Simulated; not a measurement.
# Sr3Sc3B: a trial structure relaxed, part 2 of 2

Aim: relax Sr3Sc3B from this start, Ca3PCl3 type (Pm-3m, No. 221), and see where it ends.

DFT PBE, scalar-relativistic, plane waves, PAW. The steps go on from the part before.

## Step 4: The relaxation

Contents of input.yaml:

```yaml
crystal:
  lattice:
    - [6.166679013, 0.0, 0.0]
    - [0.0, 6.166679013, 0.0]
    - [0.0, 0.0, 6.166679013]
  atoms:
    - { symbol: Sr, position: [0.5, 0.0, 0.0] }
    - { symbol: Sr, position: [0.0, 0.5, 0.0] }
    - { symbol: Sr, position: [0.0, 0.0, 0.5] }
    - { symbol: Sc, position: [0.0, 0.5, 0.5] }
    - { symbol: Sc, position: [0.5, 0.0, 0.5] }
    - { symbol: Sc, position: [0.5, 0.5, 0.0] }
    - { symbol: B, position: [0.0, 0.0, 0.0] }
basis:
  ecutwfc: 420
kpoints:
  mp_grid: { grid: [6, 6, 6] }
hamiltonian:
  xc: pbe
scf:
  occupations: { method: gaussian, width: 0.1 }
output:
  forces: true
  stress: true
  eigenvalues: true
  write_density: true
  write_potential: true
  elf: true
  volumetric_format: npy
relax:
  adjacent_minimum: "off"
  f_tol: 0.01
  max_steps: 80
  cell: { stress_tol: 0.05 }
```

Command:

```console
> dft run input.yaml --threads 1 --pin off --max-ram 2560MiB --backend cpu --events-out ev --progress --plain --runs-dir out
```

The log of the run:

```text
Warning: RAYON_NUM_THREADS=1 ignored (pool sized by the plan → 1); use --threads N
Engine: dft, aarch64-unknown-linux-gnu
Pseudopotentials: kind: paw
Pseudopotential: Sr, paw, valence charge 10, recommended cutoff 420 eV (normal), Sr.paw
Pseudopotential: Sc, paw, valence charge 11, recommended cutoff 420 eV (normal), Sc.paw
Pseudopotential: B, paw, valence charge 3, recommended cutoff 420 eV (normal), B.paw
Functional definition: PBE
  parameter kappa = 0.804
  parameter beta = 0.06672455060314922
  exchange = pbe_x(kappa = kappa, mu = beta*pi^2/3)
  correlation = pbe_c(beta = beta)
Crystal: 7 atoms, lattice volume = 234.506 Å³
Basis set: ecut = 420 eV, 4625 PW (Γ), exchange–correlation on 90×90×90 points (8 copies of the dense FFT grid, shifted against one another)
Bands: 40, of which v1, the nominal top of the filled ones, is band 33 counted from 1 (32 counted from 0)
Symmetry: 48 space group operations
Space group: Pm-3m (ITA 221), of the structure as read, at distance tolerance 6.2e-5 Å
k-points: 20 of 216
Non-local potential: Sr, projectors of the file, l = 0: 3, l = 1: 2, l = 2: 2
Non-local potential: Sc, projectors of the file, l = 0: 3, l = 1: 2, l = 2: 3, l = 3: 1
Non-local potential: B, projectors of the file, l = 0: 2, l = 1: 2, l = 2: 1
PAW form: soft (Blöchl's): semilocal exchange-correlation on the pseudo side does not see the compensation charge
PAW one-centre angular grid: Sr, 110 points (default); XC on 64 Gauss nodes
PAW one-centre angular grid: Sc, 590 points (default); XC on 64 Gauss nodes
PAW one-centre angular grid: B, 110 points (default); XC on 64 Gauss nodes
Initial density: superposition of atomic densities (neutral atoms: chi_scale 0, normalization atom), corrected by the library's trained network
Initial wavefunctions: pseudopotential atomic-orbital guess
Functional: x = pbe(κ = 0.804, μ = 0.2195149727645171), c = pbe(β = 0.06672455060314922)
SCF iter   1: F=—  HF=-17186.350808 eV  |F-HF|=—  |Δ(HF+E_count)|=         —  Δρ=4.27e-3  dr2=1.46e-1  ethr=1.77e-3  ⟨swp⟩=7.6  Hψ=8337  notcnv=0
automatic band count: the SCF goes on with 47 bands, as 40 were too few: the levels above may hold too much charge
preconditioner: auto → Kerker (q_TF=auto, 2.209 Å⁻¹)  [metal: Δε(μ)=0.014 eV  Ē_g=2.354 eV  σ=0.100 eV  W_gap=0.08  n_scr=32 (ndim 8)  ℏωp=10.3 eV  f_vac=0.000  D(μ)=13.73/eV (n_scr^D=146)]
SCF iter   2: F=—  HF=-17186.340882 eV  |F-HF|=—  |Δ(HF+E_count)|=   9.93e-3  Δρ=1.85e-3  dr2=2.13e-2  ethr=2.21e-4  ⟨swp⟩=1.4  Hψ=1140  notcnv=0  defer=9
SCF iter   3: F=—  HF=-17186.340554 eV  |F-HF|=—  |Δ(HF+E_count)|=   3.28e-4  Δρ=5.50e-4  dr2=1.27e-3  ethr=3.23e-5  ⟨swp⟩=2.0  Hψ=1057  notcnv=0  defer=9
SCF iter   4: F=—  HF=-17186.340663 eV  |F-HF|=—  |Δ(HF+E_count)|=   1.09e-4  Δρ=1.22e-4  dr2=5.75e-5  ethr=1.92e-6  ⟨swp⟩=2.0  Hψ=1075  notcnv=0  defer=9
SCF iter   5: F=—  HF=-17186.340572 eV  |F-HF|=—  |Δ(HF+E_count)|=   9.11e-5  Δρ=3.30e-5  dr2=2.74e-6  ethr=8.72e-8  ⟨swp⟩=2.0  Hψ=1085  notcnv=0  defer=9
SCF iter   6: F=—  HF=-17186.340573 eV  |F-HF|=—  |Δ(HF+E_count)|=   1.19e-6  Δρ=9.43e-6  dr2=2.56e-7  ethr=4.16e-9  ⟨swp⟩=2.0  Hψ=1105  notcnv=0  defer=9
SCF iter   7: F=-17186.340573 eV  HF=-17186.340573 eV  |F-HF|=2.06e-8  |Δ(HF+E_count)|=  2.00e-10  Δρ=3.49e-6  dr2=3.28e-8  ethr=1.52e-10  ⟨swp⟩=15.8  Hψ=6985  notcnv=0
SCF 1 converged in 7 iterations: F = -17186.340573 eV  dr2 = 3.28e-8
relax step   1: F+E_penalty+E_count = -17186.34057338 eV  Δ(F+E_penalty+E_count) = +0.000e0 eV  max|allowed force component| = 5.433e-29 eV/Å  Δτ_max = 0.0000 Å  P = +0.275 GPa  Ω = 234.506 Å³  (7 SCF iters, dr2 threshold 1.00e-7 eV, accepted)
Crystal: 7 atoms, lattice volume = 236.965 Å³
Bands: 47, of which v1, the nominal top of the filled ones, is band 33 counted from 1 (32 counted from 0)
Initial density: handed on by an earlier stage of this run
Initial wavefunctions: those handed on with the density
iter 1 solved again at ethr=3.62e-6 eV; its pass at ethr=3.10e-3 eV (dr2=2.39e-3 eV) is discarded
SCF iter   1: F=—  HF=-17186.343532 eV  |F-HF|=—  |Δ(HF+E_count)|=         —  Δρ=5.34e-4  dr2=2.84e-3  ethr=3.62e-6  ⟨swp⟩=2.0  Hψ=3919  notcnv=0
preconditioner: auto → Kerker (q_TF=auto, 2.205 Å⁻¹)  [metal: Δε(μ)=0.050 eV  Ē_g=2.327 eV  σ=0.100 eV  W_gap=0.26  n_scr=32 (ndim 8)  ℏωp=10.2 eV  f_vac=0.000  D(μ)=14.44/eV (n_scr^D=146)]
SCF iter   2: F=—  HF=-17186.343353 eV  |F-HF|=—  |Δ(HF+E_count)|=   1.79e-4  Δρ=2.17e-4  dr2=4.79e-4  ethr=3.62e-6  ⟨swp⟩=1.1  Hψ=942  notcnv=0
SCF iter   3: F=—  HF=-17186.343313 eV  |F-HF|=—  |Δ(HF+E_count)|=   4.05e-5  Δρ=4.90e-5  dr2=2.22e-5  ethr=7.25e-7  ⟨swp⟩=1.1  Hψ=942  notcnv=0
SCF iter   4: F=—  HF=-17186.343222 eV  |F-HF|=—  |Δ(HF+E_count)|=   9.11e-5  Δρ=1.90e-5  dr2=2.39e-6  ethr=3.37e-8  ⟨swp⟩=2.0  Hψ=1049  notcnv=0
SCF iter   5: F=—  HF=-17186.343222 eV  |F-HF|=—  |Δ(HF+E_count)|=   1.71e-7  Δρ=7.16e-6  dr2=2.22e-7  ethr=3.62e-9  ⟨swp⟩=2.0  Hψ=1044  notcnv=0
SCF iter   6: F=-17186.343222 eV  HF=-17186.343222 eV  |F-HF|=5.41e-9  |Δ(HF+E_count)|=   6.08e-8  Δρ=2.63e-6  dr2=3.19e-8  ethr=2.87e-10  ⟨swp⟩=11.0  Hψ=5815  notcnv=0
SCF 2 converged in 6 iterations: F = -17186.343222 eV  dr2 = 3.19e-8
relax step   2: F+E_penalty+E_count = -17186.34322168 eV  Δ(F+E_penalty+E_count) = -2.648e-3 eV  max|allowed force component| = 7.804e-29 eV/Å  Δτ_max = 0.0000 Å  P = +0.104 GPa  Ω = 236.965 Å³  energy of the carried Pulay correction = -2.530e-4 eV  (6 SCF iters, dr2 threshold 1.89e-7 eV, accepted)
Crystal: 7 atoms, lattice volume = 238.495 Å³
Basis set: ecut = 420 eV, 4697 PW (Γ), exchange–correlation on 90×90×90 points (8 copies of the dense FFT grid, shifted against one another)
iter 1 solved again at ethr=1.43e-6 eV; its pass at ethr=3.10e-3 eV (dr2=9.43e-4 eV) is discarded
SCF iter   1: F=—  HF=-17186.343743 eV  |F-HF|=—  |Δ(HF+E_count)|=         —  Δρ=3.30e-4  dr2=1.10e-3  ethr=1.43e-6  ⟨swp⟩=2.1  Hψ=3896  notcnv=0
preconditioner: auto → Kerker (q_TF=auto, 2.202 Å⁻¹)  [metal: Δε(μ)=0.052 eV  Ē_g=2.320 eV  σ=0.100 eV  W_gap=0.27  n_scr=32 (ndim 8)  ℏωp=10.2 eV  f_vac=0.000  D(μ)=14.49/eV (n_scr^D=146)]
SCF iter   2: F=—  HF=-17186.343672 eV  |F-HF|=—  |Δ(HF+E_count)|=   7.17e-5  Δρ=1.34e-4  dr2=1.85e-4  ethr=1.43e-6  ⟨swp⟩=1.1  Hψ=942  notcnv=0
SCF iter   3: F=—  HF=-17186.343674 eV  |F-HF|=—  |Δ(HF+E_count)|=   2.60e-6  Δρ=3.04e-5  dr2=8.64e-6  ethr=2.81e-7  ⟨swp⟩=1.1  Hψ=942  notcnv=0
SCF iter   4: F=—  HF=-17186.343572 eV  |F-HF|=—  |Δ(HF+E_count)|=   1.02e-4  Δρ=1.15e-5  dr2=9.24e-7  ethr=1.31e-8  ⟨swp⟩=2.0  Hψ=1051  notcnv=0
SCF iter   5: F=—  HF=-17186.343572 eV  |F-HF|=—  |Δ(HF+E_count)|=   5.16e-8  Δρ=4.26e-6  dr2=8.06e-8  ethr=1.40e-9  ⟨swp⟩=2.0  Hψ=1030  notcnv=0
SCF iter   6: F=-17186.343572 eV  HF=-17186.343572 eV  |F-HF|=1.30e-9  |Δ(HF+E_count)|=   2.60e-8  Δρ=1.51e-6  dr2=9.67e-9  ethr=4.13e-11  ⟨swp⟩=9.3  Hψ=5212  notcnv=0
SCF 3 converged in 6 iterations: F = -17186.343572 eV  dr2 = 9.67e-9
relax step   3: F+E_penalty+E_count = -17186.34357161 eV  Δ(F+E_penalty+E_count) = -3.499e-4 eV  max|allowed force component| = 9.568e-29 eV/Å  Δτ_max = 0.0000 Å  P = +0.002 GPa  Ω = 238.495 Å³  energy of the carried Pulay correction = -4.091e-4 eV  (6 SCF iters, dr2 threshold 2.72e-8 eV, accepted)
Initial wavefunctions: pseudopotential atomic-orbital guess (no wavefunctions were taken with the density)
iter 1 solved again at ethr=4.93e-7 eV; its pass at ethr=3.10e-3 eV (dr2=3.25e-4 eV) is discarded
SCF iter   1: F=—  HF=-17186.344066 eV  |F-HF|=—  |Δ(HF+E_count)|=         —  Δρ=1.74e-5  dr2=1.68e-7  ethr=4.93e-7  ⟨swp⟩=3.6  Hψ=6902  notcnv=0
eigensolver tolerance schedule: the retry pair's looser diagonalisation over-reported the residual by 1938.79 of it (diagonalisation noise at 0.45 of the residual, at the tolerance the schedule requests for it); recorded, not acted on — ethr = c·dr2/N_el stays at c = 1.0e-1
preconditioner: auto → Kerker (q_TF=auto, 2.202 Å⁻¹)  [metal: Δε(μ)=0.054 eV  Ē_g=2.322 eV  σ=0.100 eV  W_gap=0.28  n_scr=32 (ndim 8)  ℏωp=10.2 eV  f_vac=0.000  D(μ)=14.41/eV (n_scr^D=146)]
SCF iter   2: F=—  HF=-17186.343972 eV  |F-HF|=—  |Δ(HF+E_count)|=   9.48e-5  Δρ=8.82e-6  dr2=2.49e-8  ethr=2.54e-10  ⟨swp⟩=3.1  Hψ=2210  notcnv=0
SCF iter   3: F=—  HF=-17186.343972 eV  |F-HF|=—  |Δ(HF+E_count)|=   3.07e-7  Δρ=1.89e-6  dr2=2.42e-9  ethr=3.78e-11  ⟨swp⟩=2.0  Hψ=1593  notcnv=0
SCF iter   4: F=—  HF=-17186.343972 eV  |F-HF|=—  |Δ(HF+E_count)|=   1.11e-8  Δρ=3.33e-7  dr2=4.52e-10  ethr=3.67e-12  ⟨swp⟩=2.0  Hψ=1130  notcnv=0
SCF iter   5: F=—  HF=-17186.343972 eV  |F-HF|=—  |Δ(HF+E_count)|=  1.78e-10  Δρ=1.48e-7  dr2=1.23e-10  ethr=1.00e-12  ⟨swp⟩=2.0  Hψ=1004  notcnv=0
SCF iter   6: F=-17186.343972 eV  HF=-17186.343972 eV  |F-HF|=1.09e-11  |Δ(HF+E_count)|=  6.18e-11  Δρ=4.90e-8  dr2=1.88e-11  ethr=1.00e-12  ⟨swp⟩=7.8  Hψ=4018  notcnv=0
SCF 4 converged in 6 iterations: F = -17186.343972 eV  dr2 = 1.88e-11
relax step   4: F+E_penalty+E_count = -17186.34397190 eV  Δ(F+E_penalty+E_count) = -4.003e-4 eV  max|allowed force component| = 1.302e-28 eV/Å  Δτ_max = 0.0000 Å  P = +0.003 GPa  Ω = 238.495 Å³  stress off target by 3.03e-3 GPa  SCF on the basis re-selected at this cell (its energy is not comparable with the rows above)  (6 SCF iters)
basis re-selected at this cell: Δ(F+E_penalty+E_count) = -4.003e-4 eV, ΔP = +0.001 GPa vs the last step (what re-selecting the basis moved, of the pressure what is left beyond the Pulay correction that the steps carried, after the strain that the cell walked since its last selection, with what the two solves' SCF thresholds leave and, on support functions, any second-order correction that the steps lacked; it is no measure of the basis error at this ecutwfc). This SCF's stress stands 3.03e-3 GPa from its target on what of the cell is left free (relax.cell.stress_tol is 5.00e-2 GPa) and its largest allowed force component is 1.30e-28 eV/Å (relax.f_tol is 1.00e-2 eV/Å): within both
SCF converged after 6 iterations
Free energy (F): -17186.343972 eV
Harris-Foulkes:  -17186.343972 eV  (|F-HF|=1.09e-11)
Internal energy: -17186.271918 eV  (E = F + TS)
E sigma→0 (E₀):  -17186.307945 eV
Entropy (-TS):   -0.072053 eV (-10.293 meV/atom)
Fermi energy:    6.216324 eV
--- Per-component energies (eV) ---
  E_band       = -965.743616
  E_kinetic    = 1549.570946
  E_local      = -5385.298727  (includes V_loc(G=0)·N_el)
  E_nonlocal   = 877.976784
  E_hartree    = 1682.595249
  E_xc         = -854.299749
  E_vxc        = -897.640244  (∫ρ·V_xc dr)
  E_paw        = -11030.964073  (= ΣΔE_a)
  E_vpaw       = -475.543024  (= ΣTr[D̂ρ^β])
  E_aug_tail   = 0.000024  (compensation charges beyond the density's cutoff)
  E_ewald      = -4025.852372
  E_smearing   = -0.072053  (= −TS)
  E_closure    = 0.000000  (closes the sum)
  Σ components = -17186.343972   (vs F -17186.343972, Δ=0.00e0)
--- Forces (eV/Å), atoms counted from 1 ---
  atom   1  Sr     0.00000000     0.00000000    -0.00000000
  atom   2  Sr    -0.00000000    -0.00000000     0.00000000
  atom   3  Sr     0.00000000     0.00000000     0.00000000
  atom   4  Sc    -0.00000000     0.00000000    -0.00000000
  atom   5  Sc     0.00000000     0.00000000    -0.00000000
  atom   6  Sc    -0.00000000    -0.00000000     0.00000000
  atom   7  B      0.00000000    -0.00000000     0.00000000
  max |Σ_I F_I| component: 1.19e-28 eV/Å
--- Stress (GPa, compression-positive) ---
        0.003026       0.000000       0.000000
        0.000000       0.003026      -0.000000
        0.000000      -0.000000       0.003026
  P = ⅓ Tr σ = 0.0030 GPa (0.030 kbar)
--- Band table (eV; the first three rows and the last of 20) ---
  k-point 0: bands = ["-44.2280", "-44.2270", "-44.2270", "-29.0236", "-29.0134", "-29.0134", "-22.8976", "-22.8976", "-22.8976", "-22.8957", "-22.8957", "-22.8957", "-22.8271", "-22.8271", "-22.8271", "-11.2301", "-11.2301", "-11.2301", "-11.2017", "-11.2017", "-11.2017", "-10.9186", "-10.9186", "-10.9186", "0.4969", "3.1801", "5.2033", "5.2033", "5.4050", "5.4050", "5.4050", "6.0704", "6.0704", "6.0704", "6.1159", "6.1159", "6.3670", "6.4269", "6.4269", "6.4269", "6.4398", "7.8002", "7.8002", "7.8002", "8.1993", "8.1993", "8.2673"]
  k-point 1: bands = ["-44.2279", "-44.2270", "-44.2270", "-29.0233", "-29.0141", "-29.0138", "-22.8974", "-22.8974", "-22.8958", "-22.8958", "-22.8955", "-22.8937", "-22.8272", "-22.8272", "-22.8272", "-11.2366", "-11.2278", "-11.2278", "-11.2106", "-11.2030", "-11.2030", "-10.9225", "-10.9202", "-10.9202", "0.5656", "3.2567", "4.9099", "5.3813", "5.4298", "5.4298", "5.4628", "5.9819", "5.9819", "6.1138", "6.1950", "6.2134", "6.3465", "6.4237", "6.4350", "6.6236", "6.6236", "7.6199", "7.6199", "7.6914", "7.8018", "8.1889", "8.4009"]
  k-point 2: bands = ["-44.2277", "-44.2272", "-44.2270", "-29.0226", "-29.0158", "-29.0148", "-22.8970", "-22.8970", "-22.8960", "-22.8960", "-22.8912", "-22.8897", "-22.8275", "-22.8273", "-22.8273", "-11.2497", "-11.2284", "-11.2220", "-11.2220", "-11.2068", "-11.2068", "-10.9300", "-10.9233", "-10.9233", "0.7168", "3.4108", "4.4731", "5.4734", "5.4734", "5.6265", "5.7614", "5.9072", "5.9072", "6.1002", "6.1381", "6.1583", "6.3043", "6.6603", "6.6907", "6.9715", "6.9715", "7.3424", "7.4221", "7.4221", "7.8050", "8.1670", "8.3421"]
  k-point 19: bands = ["-44.2273", "-44.2273", "-44.2273", "-29.0206", "-29.0206", "-29.0206", "-22.8884", "-22.8884", "-22.8884", "-22.8883", "-22.8883", "-22.8883", "-22.8355", "-22.8236", "-22.8236", "-11.2958", "-11.2958", "-11.2958", "-11.1984", "-11.1984", "-11.1984", "-11.0518", "-10.8754", "-10.8754", "1.3269", "4.6574", "4.6574", "4.6574", "5.1929", "5.3062", "5.3062", "5.3062", "6.4676", "7.0150", "7.0150", "7.0150", "7.1164", "7.1164", "7.2706", "7.2706", "7.2706", "7.4547", "7.4547", "7.4547", "7.5978", "7.5978", "7.5978"]
--- Relaxed structure (3 steps of the walk, 3 accepted, 1 SCFs on fresh bases) ---
  F+E_penalty+E_count = -17186.34397190 eV   max|allowed force component| = 1.302e-28 eV/Å   (the final SCF, on the basis selected at the relaxed cell)
  cell:  # Å, volume = 238.4954 Å³
    - [6.201451029281718, 1.9901276092001435e-33, -1.6049416203226962e-34]
    - [1.9901276092001435e-33, 6.201451029281718, 0.0]
    - [-3.209883240645393e-35, 0.0, 6.201451029281718]
  atoms:
    - { symbol: Sr, position: [0.49999999999999994, 9.875948202584117e-38, -6.099850365221098e-38] }
    - { symbol: Sr, position: [-2.875643739210325e-37, 0.49999999999999994, 1.0166417273925796e-37] }
    - { symbol: Sr, position: [-2.875643737695315e-37, -1.0456886285753308e-37, 0.49999999999999994] }
    - { symbol: Sc, position: [7.697430222826622e-37, 0.49999999999999994, 0.49999999999999994] }
    - { symbol: Sc, position: [0.49999999999999994, -2.3237523866479005e-38, 0.49999999999999994] }
    - { symbol: Sc, position: [0.49999999999999994, 0.49999999999999994, -1.423298419236913e-37] }
    - { symbol: B, position: [6.070803462509953e-37, 5.809381306052566e-38, 1.0166417285287655e-37] }
```

It took 65 s on 1 thread of Arm Neoverse V1, shared host; peak memory 0.55 GiB.

The steps of the relaxation:

```csv
step,E - E(step 1) (eV/cell),largest force component (eV/Å),pressure (GPa),volume (Å³)
1,0.0000,0.0000,0.28,234.51
2,-0.0026,0.0000,0.10,236.97
3,-0.0030,0.0000,0.00,238.50
4,-0.0034,0.0000,0.00,238.50
```

Step 1 is the start. Step 4 repeats the geometry before it on a plane-wave basis chosen anew for that cell, so its energy need not be comparable with the rows above.

|  | before | after | change |
| --- | --- | --- | --- |
| a (Å) | 6.167 | 6.201 | +0.6 % |
| b (Å) | 6.167 | 6.201 | +0.6 % |
| c (Å) | 6.167 | 6.201 | +0.6 % |
| volume (Å³/atom) | 33.50 | 34.07 | +1.7 % |
| shortest distance (Å) | 3.083 | 3.101 | +0.6 % |
| space group (0.01 Å) | Pm-3m | Pm-3m | same |

Forces and stress were held to the start's 48 operations: a distortion of lower symmetry was not tested.

Density in a lattice plane of the grid's cell (edges 6.20 and 6.20 Å, at 0.000 of the third edge), which holds Sr and Sc and B.

Values in e/Å³, 12 rows by 12 columns:
```
0.54 0.43 0.18 0.09 0.29 1.67 2.51 1.67 0.29 0.09 0.18 0.43
0.24 0.18 0.10 0.06 0.09 0.31 0.55 0.31 0.09 0.06 0.10 0.18
0.10 0.09 0.06 0.06 0.07 0.09 0.11 0.09 0.07 0.06 0.06 0.09
0.52 0.29 0.09 0.07 0.10 0.20 0.32 0.20 0.10 0.07 0.09 0.29
2.55 1.67 0.31 0.09 0.20 1.77 4.26 1.77 0.20 0.09 0.31 1.67
1.08 2.51 0.55 0.11 0.32 4.26 7.48 4.26 0.32 0.11 0.55 2.51
2.55 1.67 0.31 0.09 0.20 1.77 4.26 1.77 0.20 0.09 0.31 1.67
0.52 0.29 0.09 0.07 0.10 0.20 0.32 0.20 0.10 0.07 0.09 0.29
0.10 0.09 0.06 0.06 0.07 0.09 0.11 0.09 0.07 0.06 0.06 0.09
0.24 0.18 0.10 0.06 0.09 0.31 0.55 0.31 0.09 0.06 0.10 0.18
0.54 0.43 0.18 0.09 0.29 1.67 2.51 1.67 0.29 0.09 0.18 0.43
0.26 0.54 0.24 0.10 0.52 2.55 1.08 2.55 0.52 0.10 0.24 0.54
```
Columns run along the first of these edges and rows up along the second, over one cell in 12 and 12 even steps from the bottom left corner. Atoms in the plane (fractional): Sr at (0.50, 1.00), Sr at (1.00, 0.50), Sc at (0.50, 0.50), B at (0.00, 0.00).

ELF in the same plane.

Values, 12 rows by 12 columns:
```
0.55 0.79 0.72 0.11 0.37 0.84 0.73 0.84 0.37 0.11 0.72 0.79
0.75 0.72 0.54 0.19 0.08 0.38 0.60 0.38 0.08 0.19 0.54 0.72
0.09 0.11 0.19 0.29 0.23 0.12 0.09 0.12 0.23 0.29 0.19 0.11
0.59 0.37 0.08 0.23 0.22 0.13 0.19 0.13 0.22 0.23 0.08 0.37
0.75 0.84 0.38 0.12 0.13 0.65 0.67 0.65 0.13 0.12 0.38 0.84
0.00 0.73 0.60 0.09 0.19 0.67 0.00 0.67 0.19 0.09 0.60 0.73
0.75 0.84 0.38 0.12 0.13 0.65 0.67 0.65 0.13 0.12 0.38 0.84
0.59 0.37 0.08 0.23 0.22 0.13 0.19 0.13 0.22 0.23 0.08 0.37
0.09 0.11 0.19 0.29 0.23 0.12 0.09 0.12 0.23 0.29 0.19 0.11
0.75 0.72 0.54 0.19 0.08 0.38 0.60 0.38 0.08 0.19 0.54 0.72
0.55 0.79 0.72 0.11 0.37 0.84 0.73 0.84 0.37 0.11 0.72 0.79
0.03 0.55 0.75 0.09 0.59 0.75 0.00 0.75 0.59 0.09 0.75 0.55
```
Columns run along the first of these edges and rows up along the second, over one cell in 12 and 12 even steps from the bottom left corner. Atoms in the plane (fractional): Sr at (0.50, 1.00), Sr at (1.00, 0.50), Sc at (0.50, 0.50), B at (0.00, 0.00).

Both are smooth fields of the valence electrons: close to the nuclei they are not physical.

Outside the cores ELF peaks at 0.83 in the shell around B, 0.8 Å from B; 0.65 between the atoms, 2.5 Å from Sc.

## Step 5: Changing settings: ecutwfc 800 eV, n_extra_bands 16

Changes to input.yaml since step 4:

```diff
@@ -14,3 +14,3 @@
 basis:
-  ecutwfc: 420
+  ecutwfc: "800 eV"
 kpoints:
@@ -21,10 +21,7 @@
   occupations: { method: gaussian, width: 0.1 }
+  n_extra_bands: 16
 output:
   forces: true
+  eigenvalues: true
   stress: true
-  eigenvalues: true
-  write_density: true
-  write_potential: true
-  elf: true
-  volumetric_format: npy
 relax:
```

Command:

```console
> dft run input.yaml --threads 1 --pin off --max-ram 2560MiB --backend cpu --events-out ev --progress --plain --runs-dir out
```

The log of the run, cut to the lines that bear on the results:

```text
Warning: RAYON_NUM_THREADS=1 ignored (pool sized by the plan → 1); use --threads N
scf.n_extra_bands = 16 over 33 filled bands (N_el = 66.0): the run solves 49 bands
[...]
[... 5 set-up lines as earlier in the session ...]
[...]
Crystal: 7 atoms, lattice volume = 234.506 Å³
Basis set: ecut = 800 eV, 12053 PW (Γ), exchange–correlation on 120×120×120 points (8 copies of the dense FFT grid, shifted against one another)
Bands: 49, of which v1, the nominal top of the filled ones, is band 33 counted from 1 (32 counted from 0)
[... 2 set-up lines as earlier in the session ...]
[...]
  P = ⅓ Tr σ = 0.0021 GPa (0.021 kbar)
--- Band table (eV; the first three rows and the last of 20) ---
[...]
--- Relaxed structure (3 steps of the walk, 3 accepted, 1 SCFs on fresh bases) ---
  F+E_penalty+E_count = -17186.34866252 eV   max|allowed force component| = 1.544e-29 eV/Å   (the final SCF, on the basis selected at the relaxed cell)
  cell:  # Å, volume = 238.5112 Å³
    - [6.201588150832138, 4.2691447100583724e-33, -1.1555579666323415e-33]
    - [4.2691447100583724e-33, 6.201588150832138, 0.0]
    - [-1.2839532962581572e-34, 0.0, 6.201588150832138]
  atoms:
    - { symbol: Sr, position: [0.5, 2.23661180148572e-37, 4.3570359720672565e-38] }
    - { symbol: Sr, position: [-1.975189638480818e-37, 0.5, -2.0042365482866834e-37] }
    - { symbol: Sr, position: [-1.2954920295473376e-36, 7.92980547177795e-37, 0.5] }
    - { symbol: Sc, position: [4.6475049617118147e-38, 0.5, 0.5] }
    - { symbol: Sc, position: [0.5, 1.016641724051805e-37, 0.5] }
    - { symbol: Sc, position: [0.5, 0.5, 8.423602881853832e-38] }
    - { symbol: B, position: [2.4050838590592402e-36, -1.199637238220041e-36, 2.9046906227956303e-39] }
```

Run time: 2.5 min. Hardware: 1 thread of Arm Neoverse V1, shared host; peak memory 0.92 GiB.

| run | ending | energy change | pressure (GPa) | gap (eV) | force (eV/Å) | cycles | time |
| --- | --- | --- | --- | --- | --- | --- | --- |
| step 4 | converged | 0 | 0.0 | 0.00 | 0.00 | - | 65 s |
| variant | converged | -0.7 meV/atom | 0.0 | 0.00 | 0.00 | - | 2.5 min |

Changing the cutoff and band count moves the energy by -0.7 meV/atom. More plane waves (800 against 420 eV) lower the energy, so the reference carries at least that much basis error.

## Step 6: Results

The summary covers parts 1 to 2. Changes of volume or cell count from the first structure of part 1.

Formation energies count from the elements, computed with the same settings in runs not shown here.

| quantity | value |
| --- | --- |
| cell | a = 6.201 Å, b = 6.201 Å, c = 6.201 Å, α = 90.00°, β = 90.00°, γ = 90.00° |
| space group | Pm-3m (No. 221) |
| volume | 34.07 Å³/atom |
| gap on the mesh | none (metal) |
| formation energy from the elements | +1.386 eV/atom |

**Reading.** The space group stayed Pm-3m, and from the first guess the volume went from 24.45 to 34.07 Å³/atom. The formation energy of +1.39 eV/atom is positive, so the elements lie lower than this structure; another structure of the compound can lie lower.
